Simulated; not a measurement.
# Ga16P15N: levels at named points, part 3 of 4

The task, for Ga16P15N: read the levels at named points of the zone under several functionals.

DFT PBEsol, scalar-relativistic, plane waves, PAW. Steps at another level of theory say so in their titles or inputs.

## Step 6: Levels with PBEsol

Contents of input.yaml:

```yaml
crystal:
  lattice:
    - [-5.3776522595, 5.3776522595, -5.3776522595]
    - [5.3776522595, 5.3776522595, 5.3776522595]
    - [5.3776522595, -5.3776522595, -5.3776522595]
  atoms:
    - { symbol: Ga, position: [0.25, 0.0318328196, 0.75] }
    - { symbol: Ga, position: [0.0318328196, 0.25, 0.75] }
    - { symbol: Ga, position: [0.5051302366, 0.0027049924, 0.5027049924] }
    - { symbol: Ga, position: [0.7524252442, 0.4972950076, 0.75] }
    - { symbol: Ga, position: [0.25, 0.25, 0.5318328196] }
    - { symbol: Ga, position: [0.4972950076, 0.7524252442, 0.75] }
    - { symbol: Ga, position: [0.0027049924, 0.5051302366, 0.5027049924] }
    - { symbol: Ga, position: [0.7475747558, -0.0051302366, 0.2475747558] }
    - { symbol: Ga, position: [0.4972950076, 0.25, 0.2524252442] }
    - { symbol: Ga, position: [0.7475747558, 0.7475747558, 0.4948697634] }
    - { symbol: Ga, position: [0.0027049924, 0.0027049924, 0.0051302366] }
    - { symbol: Ga, position: [0.25, 0.4972950076, 0.2524252442] }
    - { symbol: Ga, position: [-0.0051302366, 0.7475747558, 0.2475747558] }
    - { symbol: Ga, position: [0.7524252442, 0.25, -0.0027049924] }
    - { symbol: Ga, position: [0.4681671804, 0.4681671804, -0.0318328196] }
    - { symbol: Ga, position: [0.25, 0.7524252442, -0.0027049924] }
    - { symbol: "N", position: [0.25, 0.25, 0.75] }
    - { symbol: P, position: [0.004892536, 0.4950768719, 0.75] }
    - { symbol: P, position: [0.4950768719, 0.25, 0.504892536] }
    - { symbol: P, position: [0.75, 0.75, 0.75] }
    - { symbol: P, position: [0.25, 0.4950768719, 0.504892536] }
    - { symbol: P, position: [0.4950768719, 0.004892536, 0.75] }
    - { symbol: P, position: [0.0049231281, 0.7598156642, 0.5049231281] }
    - { symbol: P, position: [0.75, 0.25, 0.25] }
    - { symbol: P, position: [0.495107464, 0.495107464, 0.2401843358] }
    - { symbol: P, position: [0.7598156642, 0.0049231281, 0.5049231281] }
    - { symbol: P, position: [0.004892536, 0.25, -0.0049231281] }
    - { symbol: P, position: [0.25, 0.75, 0.25] }
    - { symbol: P, position: [0.0049231281, 0.0049231281, 0.2598156642] }
    - { symbol: P, position: [0.7401843358, 0.495107464, -0.004892536] }
    - { symbol: P, position: [0.495107464, 0.7401843358, -0.004892536] }
    - { symbol: P, position: [0.25, 0.004892536, -0.0049231281] }
basis:
  ecutwfc: 420
kpoints:
  mp_grid: { grid: [4, 4, 4] }
  band_path: { path: [[0.0, 0.0, 0.0], [0.05, 0.0, 0.0]], npoints: 1 }
hamiltonian:
  xc: pbesol
scf:
  occupations: { method: gaussian, width: 0.02 }
  n_extra_bands: 19
output:
  forces: true
  stress: true
  eigenvalues: true
```

Started as:

```sh
$ dft run input.yaml --threads 8 --pin off --max-ram 22528MiB --backend cpu --events-out ev --progress --plain --runs-dir out
```

Standard output:

```text
Warning: RAYON_NUM_THREADS=8 ignored (pool sized by the plan → 8); use --threads N
scf.n_extra_bands = 19 over 144 filled bands (N_el = 288.0): the run solves 163 bands
Engine: dft, aarch64-unknown-linux-gnu
Pseudopotentials: kind: paw
Pseudopotential: Ga, paw, valence charge 13, recommended cutoff 420 eV (normal), Ga.paw
Pseudopotential: N, paw, valence charge 5, recommended cutoff 420 eV (normal), N.paw
Pseudopotential: P, paw, valence charge 5, recommended cutoff 420 eV (normal), P.paw
Functional definition: PBEsol
  exchange = pbesol_x
  correlation = pbesol_c
Crystal: 32 atoms, lattice volume = 622.068 Å³
Basis set: ecut = 420 eV, 12113 PW (Γ), exchange–correlation on 128×128×128 points (8 copies of the dense FFT grid, shifted against one another)
Bands: 163, of which v1, the nominal top of the filled ones, is band 144 counted from 1 (143 counted from 0)
Symmetry: 24 space group operations
Space group: I-43m (ITA 217), of the structure as read, at distance tolerance 8.5e-5 Å
k-points: 8 of 64 (time reversal used)
Non-local potential: Ga, projectors of the file, l = 0: 2, l = 1: 2, l = 2: 3, l = 3: 1
Non-local potential: N, projectors of the file, l = 0: 2, l = 1: 2, l = 2: 1
Non-local potential: P, projectors of the file, l = 0: 2, l = 1: 2, l = 2: 2
PAW form: soft (Blöchl's): semilocal exchange-correlation on the pseudo side does not see the compensation charge
PAW frozen core: Ga, regenerated for the run's functional, and the local potential with it (the file was generated under x = pbe(κ = 0.804, μ = 0.2195149727645171), c = pbe(β = 0.06672455060314922))
PAW frozen core: N, regenerated for the run's functional, and the local potential with it (the file was generated under x = pbe(κ = 0.804, μ = 0.2195149727645171), c = pbe(β = 0.06672455060314922))
PAW frozen core: P, regenerated for the run's functional, and the local potential with it (the file was generated under x = pbe(κ = 0.804, μ = 0.2195149727645171), c = pbe(β = 0.06672455060314922))
PAW one-centre angular grid: Ga, 590 points (default); XC on 64 Gauss nodes
PAW one-centre angular grid: N, 110 points (default); XC on 64 Gauss nodes
PAW one-centre angular grid: P, 110 points (default); XC on 64 Gauss nodes
Initial density: superposition of atomic densities (neutral atoms: chi_scale 0, normalization atom), corrected by the library's trained network
Initial wavefunctions: pseudopotential atomic-orbital guess
Functional: x = pbesol(κ = 0.804, μ = 0.12345679012345678), c = pbesol(β = 0.046)
SCF iter   1: F=—  HF=-71382.709978 eV  |F-HF|=—  |Δ(HF+E_count)|=         —  Δρ=5.57e-3  dr2=2.48e-1  ethr=1.77e-3  ⟨swp⟩=7.8  Hψ=5331  notcnv=0  defer=9
preconditioner: auto → Resta (q_TF=auto, 2.400 Å⁻¹)  ε∞=4.6  [insulator: Δε(μ)=0.909 eV  Ē_g=13.246 eV  σ=0.020 eV  W_gap=1.00  n_scr=140 (ndim 8)  ℏωp=25.3 eV  f_vac=0.008  D(μ)=0.00/eV (n_scr^D=0)  ε∞_Penn≈4.6]
SCF iter   2: F=—  HF=-71382.647456 eV  |F-HF|=—  |Δ(HF+E_count)|=   6.25e-2  Δρ=2.27e-3  dr2=5.15e-2  ethr=8.60e-5  ⟨swp⟩=2.8  Hψ=2752  notcnv=0  defer=108
SCF iter   3: F=—  HF=-71382.638385 eV  |F-HF|=—  |Δ(HF+E_count)|=   9.07e-3  Δρ=1.35e-3  dr2=1.57e-2  ethr=1.79e-5  ⟨swp⟩=3.1  Hψ=2612  notcnv=0  defer=108
SCF iter   4: F=—  HF=-71382.636307 eV  |F-HF|=—  |Δ(HF+E_count)|=   2.08e-3  Δρ=3.93e-4  dr2=1.36e-3  ethr=5.47e-6  ⟨swp⟩=2.5  Hψ=2403  notcnv=0  defer=108
SCF iter   5: F=—  HF=-71382.636824 eV  |F-HF|=—  |Δ(HF+E_count)|=   5.17e-4  Δρ=1.66e-4  dr2=1.46e-4  ethr=4.73e-7  ⟨swp⟩=2.4  Hψ=2371  notcnv=0  defer=108
SCF iter   6: F=—  HF=-71382.636786 eV  |F-HF|=—  |Δ(HF+E_count)|=   3.80e-5  Δρ=4.74e-5  dr2=1.20e-5  ethr=5.06e-8  ⟨swp⟩=2.6  Hψ=2418  notcnv=0  defer=108
SCF iter   7: F=—  HF=-71382.637009 eV  |F-HF|=—  |Δ(HF+E_count)|=   2.23e-4  Δρ=1.61e-5  dr2=1.15e-6  ethr=4.17e-9  ⟨swp⟩=2.0  Hψ=2401  notcnv=0  defer=108
SCF iter   8: F=-71382.637010 eV  HF=-71382.637010 eV  |F-HF|=2.37e-8  |Δ(HF+E_count)|=   1.60e-6  Δρ=3.00e-6  dr2=5.96e-8  ethr=3.47e-11  ⟨swp⟩=10.9  Hψ=8168  notcnv=0
SCF 1 converged in 8 iterations: F = -71382.637010 eV  dr2 = 5.96e-8
NSCF: frozen V_eff on 2 k-points
SCF converged after 8 iterations
Free energy (F): -71382.637010 eV
Harris-Foulkes:  -71382.637010 eV  (|F-HF|=2.37e-8)
Internal energy: -71382.637010 eV  (E = F + TS)
E sigma→0 (E₀):  -71382.637010 eV
Fermi energy:    7.758623 eV
--- Per-component energies (eV) ---
  E_band       = -900.046849
  E_kinetic    = 3039.344074
  E_local      = -35210.245671  (includes V_loc(G=0)·N_el)
  E_nonlocal   = 7376.907317
  E_hartree    = 16266.559055
  E_xc         = -2073.908125
  E_vxc        = -1920.444754  (∫ρ·V_xc dr)
  E_paw        = -39629.721558  (= ΣΔE_a)
  E_vpaw       = -6718.714778  (= ΣTr[D̂ρ^β])
  E_aug_tail   = -0.001679  (compensation charges beyond the density's cutoff)
  E_ewald      = -21166.097607
  E_core_change = 14.527185  (= ΣΔE_core)
  E_smearing   = -0.000000  (= −TS)
  E_closure    = -0.000000  (closes the sum)
  Σ components = -71382.637010   (vs F -71382.637010, Δ=0.00e0)
--- Forces (eV/Å), atoms counted from 1 ---
  atom   1  Ga    -0.00203466    -0.00203466    -0.00203466
  atom   2  Ga     0.00203466    -0.00203466     0.00203466
  atom   3  Ga     0.00343185    -0.00124540     0.00124540
  atom   4  Ga     0.00124540    -0.00343185     0.00124540
  atom   5  Ga    -0.00203466     0.00203466     0.00203466
  atom   6  Ga    -0.00124540    -0.00343185    -0.00124540
  atom   7  Ga    -0.00124540    -0.00124540    -0.00343185
  atom   8  Ga     0.00124540     0.00124540    -0.00343185
  atom   9  Ga    -0.00124540     0.00124540     0.00343185
  atom  10  Ga     0.00124540     0.00343185    -0.00124540
  atom  11  Ga    -0.00124540     0.00343185     0.00124540
  atom  12  Ga    -0.00343185     0.00124540     0.00124540
  atom  13  Ga     0.00343185     0.00124540    -0.00124540
  atom  14  Ga     0.00124540    -0.00124540     0.00343185
  atom  15  Ga     0.00203466     0.00203466    -0.00203466
  atom  16  Ga    -0.00343185    -0.00124540    -0.00124540
  atom  17  N     -0.00000000    -0.00000000    -0.00000000
  atom  18  P      0.00070669    -0.00271481     0.00070669
  atom  19  P     -0.00070669     0.00070669     0.00271481
  atom  20  P     -0.00000000     0.00000000    -0.00000000
  atom  21  P     -0.00271481     0.00070669     0.00070669
  atom  22  P     -0.00070669    -0.00271481    -0.00070669
  atom  23  P     -0.00070669    -0.00070669    -0.00271481
  atom  24  P     -0.00000000     0.00000000     0.00000000
  atom  25  P      0.00070669     0.00271481    -0.00070669
  atom  26  P      0.00271481    -0.00070669     0.00070669
  atom  27  P      0.00070669    -0.00070669     0.00271481
  atom  28  P     -0.00000000     0.00000000     0.00000000
  atom  29  P     -0.00070669     0.00271481     0.00070669
  atom  30  P      0.00271481     0.00070669    -0.00070669
  atom  31  P      0.00070669     0.00070669    -0.00271481
  atom  32  P     -0.00271481    -0.00070669    -0.00070669
  max |Σ_I F_I| component: 5.94e-17 eV/Å
--- Stress (GPa, compression-positive) ---
       -0.006697      -0.000000       0.000000
        0.000000      -0.006697       0.000000
        0.000000       0.000000      -0.006697
  P = ⅓ Tr σ = -0.0067 GPa (-0.067 kbar)
--- Band table (eV; the first three rows and the last of 8) ---
  k-point 0: bands = ["-8.5779", "-7.4772", "-7.4772", "-7.4678", "-7.4678", "-7.4678", "-7.4380", "-7.4380", "-7.4380", "-7.3961", "-7.3961", "-7.3961", "-7.3517", "-7.3468", "-7.3468", "-7.3468", "-7.3262", "-7.3262", "-7.3150", "-7.3150", "-7.3150", "-7.3110", "-7.3110", "-7.3082", "-7.3082", "-7.3082", "-7.3079", "-7.3079", "-7.2755", "-7.2755", "-7.2755", "-7.2678", "-7.2678", "-7.2678", "-7.2288", "-7.2288", "-7.2288", "-7.2167", "-7.2122", "-7.2122", "-7.2122", "-7.2093", "-7.2070", "-7.2070", "-7.2070", "-7.2062", "-7.2062", "-7.2062", "-7.2053", "-7.2053", "-7.1832", "-7.1832", "-7.1832", "-7.1806", "-7.1806", "-7.1806", "-7.1684", "-7.1684", "-7.1684", "-7.1424", "-7.1424", "-7.1408", "-7.1408", "-7.1408", "-7.1406", "-7.1385", "-7.1385", "-7.1385", "-7.1374", "-7.1374", "-7.1374", "-7.1355", "-7.1355", "-7.1351", "-7.1351", "-7.1351", "-7.1350", "-7.1172", "-7.1172", "-7.1172", "-6.2943", "-5.1050", "-3.4918", "-3.4918", "-3.4918", "-3.3589", "-3.3589", "-3.3589", "-3.3426", "-3.3426", "-3.3324", "-3.3324", "-3.3324", "-2.4533", "-2.2275", "-2.2275", "0.4179", "0.4179", "0.4179", "1.2048", "1.6184", "1.6184", "1.6184", "1.8489", "1.8489", "1.8654", "1.8654", "1.8654", "1.9221", "1.9221", "1.9221", "3.4286", "3.4286", "3.4286", "3.7543", "3.8204", "3.8204", "3.8204", "3.8311", "3.8311", "3.8311", "3.9212", "3.9212", "4.4178", "4.4178", "4.4178", "4.5684", "4.5684", "4.5684", "5.6446", "5.6446", "5.6446", "6.0605", "6.0605", "6.1490", "6.1490", "6.1490", "6.1997", "6.2491", "6.2491", "6.2491", "7.2811", "7.2811", "7.2811", "8.2357", "8.7251", "8.7251", "9.0709", "9.0709", "9.0709", "9.1813", "10.0861", "10.4067", "10.4067", "10.4067", "10.4810", "10.4810", "10.6046", "10.6046", "10.6046", "10.6060", "10.6060", "10.6060"]
  k-point 1: bands = ["-8.5777", "-7.4753", "-7.4750", "-7.4685", "-7.4685", "-7.4685", "-7.4394", "-7.4387", "-7.4386", "-7.3968", "-7.3967", "-7.3966", "-7.3506", "-7.3473", "-7.3467", "-7.3423", "-7.3266", "-7.3260", "-7.3203", "-7.3188", "-7.3170", "-7.3162", "-7.3154", "-7.3102", "-7.3079", "-7.3048", "-7.2987", "-7.2982", "-7.2811", "-7.2775", "-7.2758", "-7.2712", "-7.2665", "-7.2632", "-7.2353", "-7.2274", "-7.2265", "-7.2197", "-7.2134", "-7.2117", "-7.2108", "-7.2086", "-7.2081", "-7.2074", "-7.2057", "-7.2042", "-7.2037", "-7.2037", "-7.2010", "-7.2006", "-7.1869", "-7.1857", "-7.1848", "-7.1836", "-7.1832", "-7.1818", "-7.1665", "-7.1654", "-7.1649", "-7.1488", "-7.1471", "-7.1457", "-7.1453", "-7.1425", "-7.1417", "-7.1403", "-7.1396", "-7.1387", "-7.1365", "-7.1362", "-7.1351", "-7.1344", "-7.1330", "-7.1322", "-7.1301", "-7.1295", "-7.1291", "-7.1191", "-7.1190", "-7.1176", "-6.2792", "-5.0124", "-4.0941", "-3.7576", "-3.7232", "-3.6687", "-3.4960", "-3.2788", "-3.1560", "-2.9987", "-2.9487", "-2.9299", "-2.6960", "-2.5569", "-2.4855", "-2.2489", "0.4701", "0.7280", "0.7721", "0.7985", "1.0460", "1.1302", "1.1762", "1.1998", "1.5872", "1.6634", "1.9569", "1.9590", "2.0416", "2.0935", "2.8695", "3.1503", "3.4886", "3.5451", "3.7798", "3.8282", "3.8473", "3.9040", "3.9434", "4.2518", "4.2841", "4.3702", "4.4736", "4.5470", "4.6009", "4.6526", "4.7242", "4.7612", "4.8184", "5.2146", "5.3631", "5.4499", "5.5676", "5.6859", "5.6865", "5.7320", "5.9603", "6.1389", "6.1659", "6.2302", "6.3138", "6.6111", "6.8968", "7.2324", "8.7363", "9.0182", "9.0649", "9.3867", "9.5386", "9.6625", "9.9138", "9.9976", "10.1681", "10.3354", "10.4210", "10.4663", "10.5830", "10.5968", "10.6955", "10.7095", "10.7807", "10.9505", "11.2294"]
  k-point 2: bands = ["-8.5776", "-7.4727", "-7.4726", "-7.4697", "-7.4692", "-7.4692", "-7.4408", "-7.4396", "-7.4391", "-7.3976", "-7.3973", "-7.3972", "-7.3503", "-7.3484", "-7.3464", "-7.3306", "-7.3299", "-7.3258", "-7.3235", "-7.3222", "-7.3220", "-7.3199", "-7.3182", "-7.3101", "-7.3072", "-7.2970", "-7.2940", "-7.2912", "-7.2860", "-7.2845", "-7.2777", "-7.2734", "-7.2648", "-7.2551", "-7.2452", "-7.2247", "-7.2229", "-7.2226", "-7.2166", "-7.2126", "-7.2107", "-7.2063", "-7.2060", "-7.2056", "-7.2039", "-7.2019", "-7.2018", "-7.2010", "-7.1988", "-7.1946", "-7.1922", "-7.1897", "-7.1895", "-7.1875", "-7.1836", "-7.1829", "-7.1642", "-7.1592", "-7.1585", "-7.1564", "-7.1544", "-7.1497", "-7.1473", "-7.1439", "-7.1430", "-7.1415", "-7.1409", "-7.1377", "-7.1368", "-7.1347", "-7.1338", "-7.1330", "-7.1302", "-7.1302", "-7.1266", "-7.1248", "-7.1248", "-7.1226", "-7.1222", "-7.1181", "-6.2645", "-4.7927", "-4.5523", "-3.8734", "-3.8378", "-3.7854", "-3.4953", "-2.9762", "-2.9098", "-2.9069", "-2.8566", "-2.7688", "-2.7165", "-2.7150", "-2.3353", "-2.2512", "0.5210", "0.5432", "0.7106", "0.7484", "0.7966", "0.8077", "1.1896", "1.2972", "1.4383", "1.4493", "1.9054", "1.9180", "2.0307", "2.0806", "3.1211", "3.1308", "3.6232", "3.7747", "3.9506", "3.9925", "4.0397", "4.0691", "4.1151", "4.2230", "4.3202", "4.4479", "4.6393", "4.6466", "4.6866", "4.8009", "4.8089", "5.0997", "5.1174", "5.2549", "5.3425", "5.3573", "5.5004", "5.5435", "5.5800", "5.5920", "5.7414", "5.9030", "5.9361", "5.9455", "5.9741", "5.9969", "6.8186", "7.1502", "9.0063", "9.4954", "9.4956", "9.6374", "9.8506", "9.9772", "9.9984", "10.1678", "10.1992", "10.2676", "10.3167", "10.4411", "10.5593", "10.5879", "10.6742", "10.7909", "10.8823", "10.8969", "10.8984"]
  k-point 7: bands = ["-8.5774", "-7.4710", "-7.4710", "-7.4710", "-7.4696", "-7.4696", "-7.4398", "-7.4398", "-7.4398", "-7.3984", "-7.3984", "-7.3984", "-7.3460", "-7.3460", "-7.3460", "-7.3307", "-7.3305", "-7.3305", "-7.3234", "-7.3234", "-7.3234", "-7.3221", "-7.3221", "-7.3124", "-7.3022", "-7.3022", "-7.3022", "-7.2801", "-7.2801", "-7.2801", "-7.2760", "-7.2760", "-7.2614", "-7.2614", "-7.2614", "-7.2156", "-7.2156", "-7.2156", "-7.2105", "-7.2105", "-7.2105", "-7.2093", "-7.2083", "-7.2083", "-7.2083", "-7.2060", "-7.2060", "-7.2060", "-7.2037", "-7.2037", "-7.1868", "-7.1868", "-7.1868", "-7.1804", "-7.1804", "-7.1804", "-7.1631", "-7.1570", "-7.1570", "-7.1570", "-7.1527", "-7.1527", "-7.1527", "-7.1430", "-7.1430", "-7.1424", "-7.1424", "-7.1424", "-7.1313", "-7.1313", "-7.1292", "-7.1292", "-7.1292", "-7.1279", "-7.1279", "-7.1279", "-7.1238", "-7.1238", "-7.1238", "-7.1205", "-6.2542", "-4.2903", "-4.2903", "-4.2903", "-4.2262", "-4.2262", "-3.7719", "-3.1742", "-3.1742", "-3.1742", "-2.6424", "-2.1152", "-2.1152", "-2.1152", "-2.0888", "-2.0888", "0.3665", "0.3665", "0.3665", "0.5765", "0.6509", "0.6509", "0.6509", "0.7066", "0.7066", "0.7066", "3.0525", "3.1230", "3.1230", "3.1230", "3.6222", "3.6222", "3.6256", "3.6256", "3.6256", "3.6469", "3.6469", "3.7363", "3.7363", "3.7363", "3.8356", "3.8356", "3.8356", "3.8993", "5.0404", "5.0404", "5.0404", "5.5951", "5.5951", "5.5951", "5.6526", "5.6526", "5.6526", "5.7025", "5.7025", "5.7025", "6.0930", "6.0930", "6.0930", "6.2219", "6.2219", "6.2219", "6.3373", "6.3373", "8.3339", "9.0803", "9.0803", "9.0803", "9.4518", "9.4899", "9.4899", "9.4917", "9.4917", "9.4917", "10.6173", "10.6829", "10.6829", "10.6829", "10.9052", "10.9052", "11.6335", "11.6335", "11.6335"]
```

It took 28 s on 8 threads of Arm Neoverse V1, shared host; peak memory 3.2 GiB.

Levels at named points, in eV from the top of the last band filled by count:

| point | band 142 | band 143 | band 144 | band 145 | band 146 | band 147 |
| --- | --- | --- | --- | --- | --- | --- |
| Γ | 0.00 | 0.00 | 0.00 | 0.95 | 1.44 | 1.44 |
| near G | -0.07 | -0.02 | 0.00 | 1.00 | 1.46 | 1.47 |

[end of part 3 of 4]
